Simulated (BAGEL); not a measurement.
# A workflow on GeSiH6O (SMILES [SiH3][O][GeH3])

Wanted: the energy (HF/def2-SVP), then a single-point energy (NEVPT2(2,2)/def2-SVP) of GeSiH6O. 

The calculation is run with BAGEL 1.2.2.

1 further run of the same task is left out (set aside as unsound or not needed).

## 1. The molecule

GeSiH6O: 9 atoms, total charge 0, spin state singlet. As SMILES, `[SiH3][O][GeH3]`. The Ge3–H8 distance was set to 2.460 Å, away from the relaxed value. At this shape a bond of the SMILES string is far longer than usual.

Bond lengths: Si1–O2 1.633 Å, O2–Ge3 1.776 Å, Si1–H4 1.490 Å, Si1–H5 1.484 Å, Si1–H6 1.490 Å, Ge3–H7 1.532 Å, Ge3–H9 1.538 Å. Angles: Si1–O2–Ge3 134.7°, O2–Si1–H4 111.0°, O2–Si1–H5 108.2°, O2–Si1–H6 111.0°, O2–Ge3–H7 105.5°, O2–Ge3–H9 108.4°, H4–Si1–H5 109.4°, H4–Si1–H6 107.8°, H5–Si1–H6 109.4°, H7–Ge3–H9 111.8°. A long bond or contact: Ge3–H8 2.460 Å.

## 2. A single-point energy at HF/def2-SVP (density fitting with svp-jkfit) (run 1)

job.json

```json
{ "bagel": [

{
  "title": "molecule",
  "basis": "svp",
  "df_basis": "svp-jkfit",
  "geometry": [
    { "atom": "Si", "xyz": [    -0.35794436,     3.34809392,    -1.28389505 ] },
    { "atom": "O", "xyz": [     2.05958227,     1.77735356,    -0.18407444 ] },
    { "atom": "Ge", "xyz": [     2.46984181,    -0.58744971,     2.16126465 ] },
    { "atom": "H", "xyz": [    -2.26826850,     1.60973485,    -2.40469161 ] },
    { "atom": "H", "xyz": [     0.56953322,     5.10875175,    -3.25922576 ] },
    { "atom": "H", "xyz": [    -1.62217114,     4.81773392,     0.75833198 ] },
    { "atom": "H", "xyz": [     5.30632072,    -1.16589488,     2.19017746 ] },
    { "atom": "H", "xyz": [    -0.03552685,    -4.30952043,     0.94183950 ] },
    { "atom": "H", "xyz": [     1.56182841,     0.48043452,     4.70672574 ] }
  ]
},

{ "title": "hf" },

{ "title": "print", "file": "orbitals.molden", "orbitals": true }

]}
```

Run with:

```sh
$ BAGEL_NUM_THREADS=1 BAGEL job.json > job.out
```

Log:

```text
* using 1 threads per process

  ===============================================================
  ===============================================================

  *** Geometry ***

  { "atom" : "Si", "xyz" : [     -0.357944,      3.348094,     -1.283895 ] },
  { "atom" : "O", "xyz" : [      2.059582,      1.777354,     -0.184074 ] },
  { "atom" : "Ge", "xyz" : [      2.469842,     -0.587450,      2.161265 ] },
  { "atom" : "H", "xyz" : [     -2.268269,      1.609735,     -2.404692 ] },
  { "atom" : "H", "xyz" : [      0.569533,      5.108752,     -3.259226 ] },
  { "atom" : "H", "xyz" : [     -1.622171,      4.817734,      0.758332 ] },
  { "atom" : "H", "xyz" : [      5.306321,     -1.165895,      2.190177 ] },
  { "atom" : "H", "xyz" : [     -0.035527,     -4.309520,      0.941840 ] },
  { "atom" : "H", "xyz" : [      1.561828,      0.480435,      4.706726 ] },

  Number of auxiliary basis functions:      579

  Since a DF basis is specified, we compute 2- and 3-index integrals:
    o Being stored without compression. Storage requirement is 0.041 GB

  Number of basis functions:       94
  Number of electrons      :       60

    * METHOD: MOLECULE                             0.37

  *** RHF ***

  === Nuclear Repulsion ===
   262.1197785788

      * DIIS with orbital gradients will be used.

  === RHF iteration (svp) ===
      0      -2442.02055596          0.01512555           0.13
      1      -2442.10205543          0.01200008           0.12
      2      -2442.18549317          0.00108915           0.13
      3      -2442.18688873          0.00014287           0.13
      4      -2442.18691435          0.00003431           0.14
      5      -2442.18691631          0.00001210           0.13
      6      -2442.18691648          0.00000528           0.13
      7      -2442.18691651          0.00000147           0.13
      8      -2442.18691651          0.00000060           0.12
      9      -2442.18691651          0.00000015           0.12
     10      -2442.18691651          0.00000004           0.12
     11      -2442.18691651          0.00000001           0.13
     12      -2442.18691651          0.00000000           0.13
    * SCF iteration converged.

    * Permanent dipole moment:
           (   -0.299934,    -0.275679,    -0.554285) a.u.

    * METHOD: HF                                   1.96

    * METHOD: PRINT                                0.02

  ===============================================================
```

Wall time 2.5 s (1 thread of Arm Neoverse V1, shared host); peak memory 0.16 GiB.

## 3. The energy at NEVPT2(2,2)/def2-SVP (density fitting with svp-jkfit) (run 2)

input.json

```json
{ "bagel": [

{
  "title": "molecule",
  "basis": "svp",
  "df_basis": "svp-jkfit",
  "angstrom": false,
  "geometry": [
    { "atom": "Si", "xyz": [    -0.35794436,     3.34809392,    -1.28389505 ] },
    { "atom": "O", "xyz": [     2.05958227,     1.77735356,    -0.18407444 ] },
    { "atom": "Ge", "xyz": [     2.46984181,    -0.58744971,     2.16126465 ] },
    { "atom": "H", "xyz": [    -2.26826850,     1.60973485,    -2.40469161 ] },
    { "atom": "H", "xyz": [     0.56953322,     5.10875175,    -3.25922576 ] },
    { "atom": "H", "xyz": [    -1.62217114,     4.81773392,     0.75833198 ] },
    { "atom": "H", "xyz": [     5.30632072,    -1.16589488,     2.19017746 ] },
    { "atom": "H", "xyz": [    -0.03552685,    -4.30952043,     0.94183950 ] },
    { "atom": "H", "xyz": [     1.56182841,     0.48043452,     4.70672574 ] }
  ]
},

{
  "title": "hf"
},

{
  "title": "nevpt2",
  "nstate": 1,
  "nact": 2,
  "nclosed": 29,
  "active": [30, 31],
  "maxiter": 200,
  "natocc": true,
  "ncore": 15
},

{
  "title": "print",
  "file": "orbitals.molden",
  "orbitals": true
}

]}
```

Run with:

```sh
$ BAGEL_NUM_THREADS=1 BAGEL input.json > input.out
```

Log:

```text
* using 1 threads per process

  ===============================================================
  ===============================================================

  *** Geometry ***

  { "atom" : "Si", "xyz" : [     -0.357944,      3.348094,     -1.283895 ] },
  { "atom" : "O", "xyz" : [      2.059582,      1.777354,     -0.184074 ] },
  { "atom" : "Ge", "xyz" : [      2.469842,     -0.587450,      2.161265 ] },
  { "atom" : "H", "xyz" : [     -2.268269,      1.609735,     -2.404692 ] },
  { "atom" : "H", "xyz" : [      0.569533,      5.108752,     -3.259226 ] },
  { "atom" : "H", "xyz" : [     -1.622171,      4.817734,      0.758332 ] },
  { "atom" : "H", "xyz" : [      5.306321,     -1.165895,      2.190177 ] },
  { "atom" : "H", "xyz" : [     -0.035527,     -4.309520,      0.941840 ] },
  { "atom" : "H", "xyz" : [      1.561828,      0.480435,      4.706726 ] },

  Number of auxiliary basis functions:      579

  Since a DF basis is specified, we compute 2- and 3-index integrals:
    o Being stored without compression. Storage requirement is 0.041 GB

  Number of basis functions:       94
  Number of electrons      :       60

    * METHOD: MOLECULE                             0.38

  *** RHF ***

  === Nuclear Repulsion ===
   262.1197785788

      * DIIS with orbital gradients will be used.

  === RHF iteration (svp) ===
      0      -2442.02055596          0.01512555           0.13
      1      -2442.10205543          0.01200008           0.12
      2      -2442.18549317          0.00108915           0.12
      3      -2442.18688873          0.00014287           0.12
      4      -2442.18691435          0.00003431           0.13
      5      -2442.18691631          0.00001210           0.13
      6      -2442.18691648          0.00000528           0.13
      7      -2442.18691651          0.00000147           0.12
      8      -2442.18691651          0.00000060           0.13
      9      -2442.18691651          0.00000015           0.13
     10      -2442.18691651          0.00000004           0.13
     11      -2442.18691651          0.00000001           0.12
     12      -2442.18691651          0.00000000           0.12
    * SCF iteration converged.

    * Permanent dipole moment:
           (   -0.299934,    -0.275679,    -0.554285) a.u.

    * METHOD: HF                                   1.95

    * freezing 15 orbitals
  ---------------------------
      CASSCF calculation
  ---------------------------

    ==== Active orbitals : =====
         Orbital 30
         Orbital 31
    ============================

    * nstate   :      1
    * nclosed  :     29
    * nact     :      2
    * nvirt    :     63
  === CASSCF iteration (svp) ===

    * Using the second-order algorithm

      0  0     -2442.20872384     2.21e-03      0.03

      1  0     -2442.22524011     6.58e-04      0.64

      2  0     -2442.22638226     2.45e-04      0.60

      3  0     -2442.22643620     7.63e-05      0.63

      4  0     -2442.22643992     2.15e-05      0.60

      5  0     -2442.22644019     5.91e-06      0.63

      6  0     -2442.22644022     1.62e-06      0.62

      7  0     -2442.22644022     4.43e-07      0.63

      8  0     -2442.22644022     1.21e-07      0.58

      9  0     -2442.22644022     3.31e-08      0.55

     10  0     -2442.22644022     9.05e-09      0.50

    * Second-order optimization converged. *

     guess   0:   closed 1.                   open ..

  === FCI iteration ===

      0  0     -2442.18416020     7.04e-02      0.00
      1  0     -2442.22625831     4.17e-03      0.00
      2  0 *   -2442.22644022     5.62e-16      0.00

     * ci vector, state   0, <S^2> = 0.0000
       2.     0.9577075309
       .2    -0.2877434364

  === DF-NEVPT2 calculation ===

    * 3-index integral transformation done
    * assembly done

      NEVPT2 correlation energy:   -0.5020400314      0.25

          (+0)     -0.4691791895
          (+0)'    -0.0041332491
          (+1)     -0.0107670793
          (+1)'    -0.0000000000
          (+2)     -0.0003125854
          (-1)     -0.0144431079
          (-1)'     0.0000000000
          (-2)     -0.0032048202

      NEVPT2 total energy:       -2442.7284802488

    * METHOD: NEVPT2                               6.76

    * METHOD: PRINT                                0.02

  ===============================================================
```

It took 9.3 s on 1 thread of Arm Neoverse V1, shared host; peak memory 0.16 GiB.

## 4. What came out

```
                                 quantity           value
         run 1, HF/def2-SVP: total energy  -2442.18692 Eh
        run 1, HF/def2-SVP: dipole moment          1.75 D
          run 1, HF/def2-SVP: HOMO energy        -9.87 eV
          run 1, HF/def2-SVP: LUMO energy         1.06 eV
        run 1, HF/def2-SVP: HOMO–LUMO gap        10.94 eV
run 2, NEVPT2(2,2)/def2-SVP: total energy  -2442.72848 Eh
```
